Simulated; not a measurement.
# SnPd3: the cost of one run

Program: an electronic-structure code. Level of theory: DFT PBE, scalar-relativistic, plane waves, PAW. These are calculated values, not measurements.

1 further run of the same task is left out (set aside as unsound or not needed).

**1. The starting structure**

Symmetry: Pm-3m, No. 221, cubic system. Conventional cell: a = 3.967 Å, b = 3.967 Å, c = 3.967 Å, α = 90.00°, β = 90.00°, γ = 90.00°. Sn (site symmetry m-3m) is surrounded by 12 Pd at 2.81 Å. Around Pd (site symmetry 4/mmm) lie 4 Sn at 2.81 Å and 8 Pd at 2.81 Å.

Structure file:

```
Sn Pd
1.0
     3.96700    0.00000    0.00000
     0.00000    3.96700    0.00000
     0.00000    0.00000    3.96700
Sn Pd
1 3
Direct
  0.00000 0.00000 0.00000
  0.50000 0.50000 0.00000
  0.00000 0.50000 0.50000
  0.50000 0.00000 0.50000
```

The structure comes from the Crystallography Open Database.

**2. A distortion of lower symmetry**

The change: strain xx, yy, zz, yz, xz, xy = +2.1, +2.1, +3.6, +0.0, +0.0, +0.0 %.

Input file input.yaml:

```yaml
crystal:
  lattice:
    - [4.04923591, 0.0, 0.0]
    - [0.0, 4.04923591, 0.0]
    - [0.0, 0.0, 4.10874091]
  atoms:
    - { symbol: Sn, position: [0.0, 0.0, 0.0] }
    - { symbol: Pd, position: [0.5, 0.5, 0.0] }
    - { symbol: Pd, position: [0.0, 0.5, 0.5] }
    - { symbol: Pd, position: [0.5, 0.0, 0.5] }
basis:
  ecutwfc: 420
kpoints:
  mp_grid: { grid: [10, 10, 10] }
hamiltonian:
  xc: pbe
scf:
  occupations: { method: gaussian, width: 0.1 }
output:
  forces: true
  stress: true
  eigenvalues: true
```

Started as:

```console
$ dft run input.yaml --threads 1 --pin off --max-ram 1331MiB --backend cpu --events-out ev --progress --plain --runs-dir out
```

Q: Estimate wall time and peak memory on 1 thread of an x86-64 CPU, shared host.

About 28 s, with a peak of 0.52 GiB.
